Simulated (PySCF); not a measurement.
# C₅H₆F₂: core binding energies at several levels of theory, part 3 of 4

PySCF 2.14.0. Atoms count from 0. The steps go on from the part before.

### 7 Core-electron binding energies: HF, X2C

Job settings and geometry (Å):

```
{"job": {"kind": "xps", "xc": "HF"}, "charge": 0, "multiplicity": 1}
F      2.418535    -0.646185    -0.064703
C      1.484644     0.254386    -0.448933
F      2.049154     1.483404    -0.389292
C      0.292877     0.188448     0.466762
C     -0.913230     0.996489     0.046293
C     -1.690058    -0.083966    -0.124140
C     -0.616045    -1.062757     0.282912
H      1.218094     0.049375    -1.502209
H      0.651825     0.354442     1.497050
H     -1.063327     2.072318    -0.071500
H     -2.730526    -0.221551    -0.430408
H     -0.281867    -1.777863    -0.487704
H     -0.803235    -1.623858     1.212345
```

With the program's defaults for keys left out, this is: delta-SCF UKS HF, pcX-2 on the ionised atom, pcseg-1 elsewhere, spin-free X2C.

The program printed:

```text
ground state, core basis on atom 0 (F), 159 functions
  cycle   1  E = -391.70678595  |g| = 7.79e-01
  cycle   2  E = -391.81941062  |g| = 4.50e-01
  cycle   3  E = -391.85283945  |g| = 7.45e-02
  cycle   4  E = -391.85460341  |g| = 1.93e-02
  cycle   5  E = -391.85471208  |g| = 3.96e-03
  cycle   6  E = -391.85471920  |g| = 1.48e-03
  cycle   7  E = -391.85472000  |g| = 4.87e-04
  E(ground) = -391.85472000 Eh
hole in F 1s of atom 0
  cycle   1  E = -365.52622702  |g| = 2.56e+00
  cycle   2  E = -366.18978510  |g| = 1.17e+00
  cycle   3  E = -366.41168968  |g| = 9.03e-02
  cycle   4  E = -366.41381539  |g| = 2.57e-02
  cycle   5  E = -366.41410655  |g| = 1.24e-02
  cycle   6  E = -366.41420776  |g| = 3.64e-03
  cycle   7  E = -366.41421894  |g| = 1.21e-03
  cycle   8  E = -366.41422032  |g| = 4.58e-04
  E(ion) = -366.41422032 Eh   <S^2> = 0.7614   hole on atom = 1.000   binding energy = 692.271 eV
ground state, core basis on atom 1 (C), 159 functions
  cycle   1  E = -391.81021104  |g| = 6.34e-02
  cycle   2  E = -391.81062283  |g| = 3.63e-02
  cycle   3  E = -391.81082025  |g| = 3.55e-03
  cycle   4  E = -391.81082344  |g| = 7.14e-04
  cycle   5  E = -391.81082362  |g| = 3.50e-04
  E(ground) = -391.81082362 Eh
hole in C 1s of atom 1
  cycle   1  E = -380.40341008  |g| = 1.48e+00
  cycle   2  E = -380.70373235  |g| = 8.63e-01
  cycle   3  E = -380.92548677  |g| = 1.80e-01
  cycle   4  E = -380.93693229  |g| = 4.72e-02
  cycle   5  E = -380.93815006  |g| = 2.04e-02
  cycle   6  E = -380.93884512  |g| = 1.33e-02
  cycle   7  E = -380.93931884  |g| = 7.42e-03
  cycle   8  E = -380.93947806  |g| = 3.27e-03
  cycle   9  E = -380.93950951  |g| = 1.66e-03
  cycle  10  E = -380.93951674  |g| = 1.18e-03
  cycle  11  E = -380.93952215  |g| = 9.62e-04
  cycle  12  E = -380.93952657  |g| = 8.99e-04
  cycle  13  E = -380.93953195  |g| = 8.60e-04
  cycle  14  E = -380.93954451  |g| = 7.75e-04
  cycle  15  E = -380.93957337  |g| = 5.05e-04
  cycle  16  E = -380.93958437  |g| = 2.84e-04
  E(ion) = -380.93958437 Eh   <S^2> = 0.8178   hole on atom = 1.000   binding energy = 295.821 eV
ground state, core basis on atom 2 (F), 159 functions
  cycle   1  E = -391.85462618  |g| = 3.96e-02
  cycle   2  E = -391.85472379  |g| = 8.97e-03
  cycle   3  E = -391.85473416  |g| = 4.82e-03
  cycle   4  E = -391.85473749  |g| = 6.28e-04
  cycle   5  E = -391.85473770  |g| = 1.79e-04
  E(ground) = -391.85473770 Eh
hole in F 1s of atom 2
  cycle   1  E = -365.52650755  |g| = 2.56e+00
  cycle   2  E = -366.19017536  |g| = 1.17e+00
  cycle   3  E = -366.41229546  |g| = 9.06e-02
  cycle   4  E = -366.41443334  |g| = 2.68e-02
  cycle   5  E = -366.41473501  |g| = 1.22e-02
  cycle   6  E = -366.41483524  |g| = 3.87e-03
  cycle   7  E = -366.41484659  |g| = 1.27e-03
  cycle   8  E = -366.41484804  |g| = 4.84e-04
  E(ion) = -366.41484804 Eh   <S^2> = 0.7614   hole on atom = 1.000   binding energy = 692.255 eV
ground state, core basis on atom 3 (C), 159 functions
  cycle   1  E = -391.80610113  |g| = 6.25e-02
  cycle   2  E = -391.80655062  |g| = 3.50e-02
  cycle   3  E = -391.80673948  |g| = 3.97e-03
  cycle   4  E = -391.80674414  |g| = 6.49e-04
  cycle   5  E = -391.80674438  |g| = 2.44e-04
  E(ground) = -391.80674438 Eh
hole in C 1s of atom 3
  cycle   1  E = -380.54618382  |g| = 1.51e+00
  cycle   2  E = -380.86724705  |g| = 8.40e-01
  cycle   3  E = -381.09927522  |g| = 1.26e-01
  cycle   4  E = -381.10597639  |g| = 3.25e-02
  cycle   5  E = -381.10666576  |g| = 1.75e-02
  cycle   6  E = -381.10714609  |g| = 1.02e-02
  cycle   7  E = -381.10744183  |g| = 4.01e-03
  cycle   8  E = -381.10749109  |g| = 2.39e-03
  cycle   9  E = -381.10751030  |g| = 2.14e-03
  cycle  10  E = -381.10752691  |g| = 2.10e-03
  cycle  11  E = -381.10755191  |g| = 2.06e-03
  cycle  12  E = -381.10761088  |g| = 2.00e-03
  cycle  13  E = -381.10778153  |g| = 1.72e-03
  cycle  14  E = -381.10792119  |g| = 1.02e-03
  cycle  15  E = -381.10792233  |g| = 8.55e-04
  cycle  16  E = -381.10793083  |g| = 1.03e-03
  cycle  17  E = -381.10793996  |g| = 3.41e-04
  E(ion) = -381.10793996 Eh   <S^2> = 0.8566   hole on atom = 1.000   binding energy = 291.129 eV
ground state, core basis on atom 4 (C), 159 functions
  cycle   1  E = -391.80483997  |g| = 3.02e-02
  cycle   2  E = -391.80497070  |g| = 6.58e-03
  cycle   3  E = -391.80498228  |g| = 3.04e-03
  cycle   4  E = -391.80498462  |g| = 5.76e-04
  cycle   5  E = -391.80498480  |g| = 2.43e-04
  E(ground) = -391.80498480 Eh
hole in C 1s of atom 4
  cycle   1  E = -380.55262071  |g| = 1.50e+00
  cycle   2  E = -380.84476398  |g| = 9.10e-01
  cycle   3  E = -381.11876158  |g| = 1.33e-01
  cycle   4  E = -381.12756657  |g| = 3.91e-02
  cycle   5  E = -381.12890243  |g| = 2.28e-02
  cycle   6  E = -381.13025036  |g| = 1.62e-02
  cycle   7  E = -381.13138445  |g| = 1.24e-02
  cycle   8  E = -381.13216040  |g| = 9.73e-03
  cycle   9  E = -381.13289770  |g| = 5.10e-03
  cycle  10  E = -381.13311869  |g| = 1.80e-03
  cycle  11  E = -381.13313047  |g| = 6.04e-04
  cycle  12  E = -381.13313144  |g| = 2.15e-04
  E(ion) = -381.13313144 Eh   <S^2> = 0.9541   hole on atom = 1.000   binding energy = 290.396 eV
ground state, core basis on atom 5 (C), 159 functions
  cycle   1  E = -391.80454800  |g| = 2.82e-02
  cycle   2  E = -391.80463663  |g| = 7.26e-03
  cycle   3  E = -391.80464703  |g| = 3.95e-03
  cycle   4  E = -391.80465071  |g| = 3.33e-04
  E(ground) = -391.80465071 Eh
hole in C 1s of atom 5
  cycle   1  E = -380.54876707  |g| = 1.50e+00
  cycle   2  E = -380.83878566  |g| = 9.14e-01
  cycle   3  E = -381.11472121  |g| = 1.35e-01
  cycle   4  E = -381.12393923  |g| = 4.11e-02
  cycle   5  E = -381.12539601  |g| = 2.38e-02
  cycle   6  E = -381.12689782  |g| = 1.75e-02
  cycle   7  E = -381.12820503  |g| = 1.40e-02
  cycle   8  E = -381.12922594  |g| = 1.14e-02
  cycle   9  E = -381.13038419  |g| = 5.98e-03
  cycle  10  E = -381.13068692  |g| = 1.91e-03
  cycle  11  E = -381.13069797  |g| = 6.96e-04
  cycle  12  E = -381.13069960  |g| = 2.61e-04
  E(ion) = -381.13069960 Eh   <S^2> = 0.9992   hole on atom = 1.000   binding energy = 290.453 eV
ground state, core basis on atom 6 (C), 159 functions
  cycle   1  E = -391.80364543  |g| = 2.83e-02
  cycle   2  E = -391.80375062  |g| = 5.08e-03
  cycle   3  E = -391.80375788  |g| = 2.41e-03
  cycle   4  E = -391.80375936  |g| = 4.21e-04
  E(ground) = -391.80375936 Eh
hole in C 1s of atom 6
  cycle   1  E = -380.54856863  |g| = 1.50e+00
  cycle   2  E = -380.88524947  |g| = 8.09e-01
  cycle   3  E = -381.10075632  |g| = 1.15e-01
  cycle   4  E = -381.10652892  |g| = 2.76e-02
  cycle   5  E = -381.10716999  |g| = 1.70e-02
  cycle   6  E = -381.10764673  |g| = 1.03e-02
  cycle   7  E = -381.10794154  |g| = 4.15e-03
  cycle   8  E = -381.10799208  |g| = 2.53e-03
  cycle   9  E = -381.10801274  |g| = 2.23e-03
  cycle  10  E = -381.10803059  |g| = 2.19e-03
  cycle  11  E = -381.10805252  |g| = 2.17e-03
  cycle  12  E = -381.10808889  |g| = 2.15e-03
  cycle  13  E = -381.10820249  |g| = 2.08e-03
  cycle  14  E = -381.10852660  |g| = 1.52e-03
  cycle  15  E = -381.10840844  |g| = 1.87e-03
  cycle  16  E = -381.10851602  |g| = 1.54e-03
  cycle  17  E = -381.10852426  |g| = 8.30e-04
  cycle  18  E = -381.10854166  |g| = 6.87e-05
  E(ion) = -381.10854166 Eh   <S^2> = 0.8774   hole on atom = 1.000   binding energy = 291.032 eV
```

Run time: 41 s. Hardware: 1 thread of Arm Neoverse V2, shared host; peak memory 0.57 GiB.

Binding energies by hole, beside the orbital energy of the ground state; the difference holds orbital relaxation and, for a density functional, its self-interaction error:

```csv
hole,stands for,environment,ΔSCF (eV),−ε (eV),⟨S²⟩
F1s on F0,F0,fluorine of a CF2 group,692.27,716.4,0.761
C1s on C1,C1,sp3 CH bonded to 2 F,295.82,310.4,0.818
F1s on F2,F2,fluorine of a CF2 group,692.25,716.4,0.761
C1s on C3,C3,allylic sp3 CH,291.13 (doubtful),306.4,0.857
C1s on C4,C4,alkene CH,290.40 (doubtful),306.2,0.954
C1s on C5,C5,alkene CH,290.45 (doubtful),306.3,0.999
C1s on C6,C6,allylic sp3 CH2,291.03 (doubtful),306.3,0.877
```

Doubtful: the ion did not converge, its hole moved, or its ⟨S²⟩ is well above 0.75.

### 8 Core holes by ΔSCF: SCAN, X2C

Settings changed since step 7:

```diff
@@ -1,2 +1,2 @@
-{"job": {"kind": "xps", "xc": "HF"}, "charge": 0, "multiplicity": 1}
+{"job": {"kind": "xps", "basis": "pcX-1"}, "charge": 0, "multiplicity": 1}
 F      2.418535    -0.646185    -0.064703
```

Level: delta-SCF UKS SCAN, pcX-1 on the ionised atom, pcseg-1 elsewhere, spin-free X2C.

The program printed:

```text
ground state, core basis on atom 0 (F), 138 functions
  cycle   1  E = -393.69505943  |g| = 7.38e-01
  cycle   2  E = -393.56950837  |g| = 1.16e+00
  cycle   3  E = -393.78764551  |g| = 9.64e-02
  cycle   4  E = -393.78911182  |g| = 5.28e-02
  cycle   5  E = -393.78972758  |g| = 1.76e-02
  cycle   6  E = -393.78979513  |g| = 7.63e-03
  cycle   7  E = -393.78980986  |g| = 1.53e-03
  cycle   8  E = -393.78981034  |g| = 4.01e-04
  E(ground) = -393.79366877 Eh
hole in F 1s of atom 0
  cycle   1  E = -367.43838011  |g| = 2.57e+00
  cycle   2  E = -366.11249121  |g| = 2.53e+00
  cycle   3  E = -367.65679664  |g| = 1.10e+00
  cycle   4  E = -368.26383913  |g| = 3.33e-01
  cycle   5  E = -368.29270661  |g| = 1.87e-01
  cycle   6  E = -368.30445101  |g| = 9.46e-02
  cycle   7  E = -368.30885236  |g| = 2.06e-02
  cycle   8  E = -368.30903539  |g| = 6.33e-03
  cycle   9  E = -368.30904992  |g| = 2.61e-03
  cycle  10  E = -368.30905273  |g| = 4.70e-04
  E(ion) = -368.31947089 Eh   <S^2> = 0.7565   hole on atom = 1.000   binding energy = 693.188 eV
ground state, core basis on atom 1 (C), 138 functions
  cycle   1  E = -393.79038160  |g| = 3.86e-02
  cycle   2  E = -393.79018524  |g| = 4.90e-02
  cycle   3  E = -393.79061138  |g| = 9.42e-03
  cycle   4  E = -393.79062341  |g| = 3.92e-03
  cycle   5  E = -393.79062698  |g| = 6.01e-04
  cycle   6  E = -393.79062569  |g| = 2.43e-04
  E(ground) = -393.79252389 Eh
hole in C 1s of atom 1
  cycle   1  E = -382.39018046  |g| = 1.50e+00
  cycle   2  E = -377.15930285  |g| = 3.29e+00
  cycle   3  E = -382.53639710  |g| = 9.17e-01
  cycle   4  E = -382.83549148  |g| = 5.17e-01
  cycle   5  E = -382.92157323  |g| = 1.53e-01
  cycle   6  E = -382.92807158  |g| = 7.04e-02
  cycle   7  E = -382.93029938  |g| = 2.58e-02
  cycle   8  E = -382.93060779  |g| = 8.18e-03
  cycle   9  E = -382.93064903  |g| = 2.02e-03
  cycle  10  E = -382.93065476  |g| = 1.51e-03
  cycle  11  E = -382.93065657  |g| = 9.85e-04
  cycle  12  E = -382.93065876  |g| = 7.24e-04
  cycle  13  E = -382.93065988  |g| = 5.90e-04
  cycle  14  E = -382.93066122  |g| = 4.93e-04
  E(ion) = -382.93490743 Eh   <S^2> = 0.7726   hole on atom = 1.000   binding energy = 295.451 eV
ground state, core basis on atom 2 (F), 138 functions
  cycle   1  E = -393.78949830  |g| = 4.64e-02
  cycle   2  E = -393.78926082  |g| = 5.01e-02
  cycle   3  E = -393.78977118  |g| = 1.38e-02
  cycle   4  E = -393.78979556  |g| = 6.36e-03
  cycle   5  E = -393.78980164  |g| = 2.06e-03
  cycle   6  E = -393.78980342  |g| = 3.00e-04
  E(ground) = -393.79368312 Eh
hole in F 1s of atom 2
  cycle   1  E = -367.43874503  |g| = 2.57e+00
  cycle   2  E = -365.75527400  |g| = 2.53e+00
  cycle   3  E = -367.16268319  |g| = 1.42e+00
  cycle   4  E = -368.25753157  |g| = 3.71e-01
  cycle   5  E = -368.27463321  |g| = 2.62e-01
  cycle   6  E = -368.30275702  |g| = 1.15e-01
  cycle   7  E = -368.30889799  |g| = 2.92e-02
  cycle   8  E = -368.30928047  |g| = 1.22e-02
  cycle   9  E = -368.30933071  |g| = 4.77e-03
  cycle  10  E = -368.30933859  |g| = 8.71e-04
  cycle  11  E = -368.30933883  |g| = 4.52e-04
  E(ion) = -368.31979504 Eh   <S^2> = 0.7565   hole on atom = 1.000   binding energy = 693.180 eV
ground state, core basis on atom 3 (C), 138 functions
  cycle   1  E = -393.79289931  |g| = 4.14e-02
  cycle   2  E = -393.79259769  |g| = 5.62e-02
  cycle   3  E = -393.79317455  |g| = 7.22e-03
  cycle   4  E = -393.79317776  |g| = 4.96e-03
  cycle   5  E = -393.79318205  |g| = 8.72e-04
  cycle   6  E = -393.79318274  |g| = 4.56e-04
  E(ground) = -393.79564394 Eh
hole in C 1s of atom 3
  cycle   1  E = -382.52382923  |g| = 1.52e+00
  cycle   2  E = -381.59239054  |g| = 2.01e+00
  cycle   3  E = -383.00312324  |g| = 4.57e-01
  cycle   4  E = -383.04182596  |g| = 3.23e-01
  cycle   5  E = -383.08641398  |g| = 7.78e-02
  cycle   6  E = -383.08871519  |g| = 4.14e-02
  cycle   7  E = -383.08946718  |g| = 6.34e-03
  cycle   8  E = -383.08949504  |g| = 3.55e-03
  cycle   9  E = -383.08951195  |g| = 1.95e-03
  cycle  10  E = -383.08951980  |g| = 1.50e-03
  cycle  11  E = -383.08952797  |g| = 1.28e-03
  cycle  12  E = -383.08953510  |g| = 1.02e-03
  cycle  13  E = -383.08954334  |g| = 7.74e-04
  cycle  14  E = -383.08954983  |g| = 3.51e-04
  E(ion) = -383.09197755 Eh   <S^2> = 0.7744   hole on atom = 1.000   binding energy = 291.262 eV
ground state, core basis on atom 4 (C), 138 functions
  cycle   1  E = -393.79273438  |g| = 4.43e-02
  cycle   2  E = -393.79182085  |g| = 7.34e-02
  cycle   3  E = -393.79311714  |g| = 1.44e-02
  cycle   4  E = -393.79316799  |g| = 5.37e-03
  cycle   5  E = -393.79317442  |g| = 1.16e-03
  cycle   6  E = -393.79317418  |g| = 3.75e-04
  E(ground) = -393.79564224 Eh
hole in C 1s of atom 4
  cycle   1  E = -382.53448416  |g| = 1.51e+00
  cycle   2  E = -381.63309558  |g| = 1.94e+00
  cycle   3  E = -383.00249473  |g| = 4.82e-01
  cycle   4  E = -383.07376812  |g| = 2.76e-01
  cycle   5  E = -383.10637211  |g| = 8.67e-02
  cycle   6  E = -383.10959442  |g| = 2.04e-02
  cycle   7  E = -383.10979302  |g| = 7.86e-03
  cycle   8  E = -383.10984844  |g| = 4.77e-03
  cycle   9  E = -383.10987618  |g| = 2.80e-03
  cycle  10  E = -383.10989308  |g| = 2.20e-03
  cycle  11  E = -383.10989985  |g| = 1.06e-03
  cycle  12  E = -383.10990238  |g| = 4.55e-04
  E(ion) = -383.11202452 Eh   <S^2> = 0.7985   hole on atom = 1.000   binding energy = 290.716 eV
ground state, core basis on atom 5 (C), 138 functions
  cycle   1  E = -393.79261690  |g| = 5.70e-02
  cycle   2  E = -393.78939011  |g| = 1.23e-01
  cycle   3  E = -393.79337445  |g| = 7.62e-03
  cycle   4  E = -393.79338541  |g| = 5.00e-03
  cycle   5  E = -393.79339256  |g| = 9.99e-04
  cycle   6  E = -393.79339159  |g| = 4.41e-04
  E(ground) = -393.79574340 Eh
hole in C 1s of atom 5
  cycle   1  E = -382.53210361  |g| = 1.51e+00
  cycle   2  E = -381.21327354  |g| = 2.10e+00
  cycle   3  E = -382.98113461  |g| = 5.16e-01
  cycle   4  E = -383.07442095  |g| = 2.80e-01
  cycle   5  E = -383.09933821  |g| = 1.33e-01
  cycle   6  E = -383.10687939  |g| = 3.50e-02
  cycle   7  E = -383.10753091  |g| = 9.26e-03
  cycle   8  E = -383.10762123  |g| = 6.34e-03
  cycle   9  E = -383.10768611  |g| = 4.41e-03
  cycle  10  E = -383.10772362  |g| = 2.92e-03
  cycle  11  E = -383.10774435  |g| = 1.92e-03
  cycle  12  E = -383.10775141  |g| = 5.97e-04
  cycle  13  E = -383.10775205  |g| = 2.90e-04
  E(ion) = -383.10992306 Eh   <S^2> = 0.8110   hole on atom = 1.000   binding energy = 290.776 eV
ground state, core basis on atom 6 (C), 138 functions
  cycle   1  E = -393.79205691  |g| = 4.41e-02
  cycle   2  E = -393.79116681  |g| = 7.13e-02
  cycle   3  E = -393.79243704  |g| = 1.43e-02
  cycle   4  E = -393.79249001  |g| = 5.29e-03
  cycle   5  E = -393.79249483  |g| = 8.16e-04
  cycle   6  E = -393.79249559  |g| = 3.65e-04
  E(ground) = -393.79464172 Eh
hole in C 1s of atom 6
  cycle   1  E = -382.52834480  |g| = 1.51e+00
  cycle   2  E = -381.75996573  |g| = 1.88e+00
  cycle   3  E = -383.01645038  |g| = 4.17e-01
  cycle   4  E = -383.04367491  |g| = 3.09e-01
  cycle   5  E = -383.08951758  |g| = 7.36e-02
  cycle   6  E = -383.09188382  |g| = 2.89e-02
  cycle   7  E = -383.09219413  |g| = 8.36e-03
  cycle   8  E = -383.09222812  |g| = 3.84e-03
  cycle   9  E = -383.09224447  |g| = 1.99e-03
  cycle  10  E = -383.09225318  |g| = 1.65e-03
  cycle  11  E = -383.09225973  |g| = 1.27e-03
  cycle  12  E = -383.09226843  |g| = 1.03e-03
  cycle  13  E = -383.09227994  |g| = 7.62e-04
  cycle  14  E = -383.09228610  |g| = 4.32e-04
  E(ion) = -383.09395132 Eh   <S^2> = 0.7745   hole on atom = 1.000   binding energy = 291.181 eV
```

Wall time 46 s (1 thread of Arm Neoverse V2, shared host); peak memory 0.57 GiB.

Binding energies by hole, beside the orbital energy of the ground state; the difference holds orbital relaxation and, for a density functional, its self-interaction error:

```csv
hole,stands for,environment,ΔSCF (eV),−ε (eV),⟨S²⟩
F1s on F0,F0,fluorine of a CF2 group,693.19,666.6,0.756
C1s on C1,C1,sp3 CH bonded to 2 F,295.45,277.8,0.773
F1s on F2,F2,fluorine of a CF2 group,693.18,666.5,0.757
C1s on C3,C3,allylic sp3 CH,291.26,274.3,0.774
C1s on C4,C4,alkene CH,290.72,274.0,0.799
C1s on C5,C5,alkene CH,290.78,274.1,0.811
C1s on C6,C6,allylic sp3 CH2,291.18,274.1,0.775
```

(Part 3 of 4 ends here.)
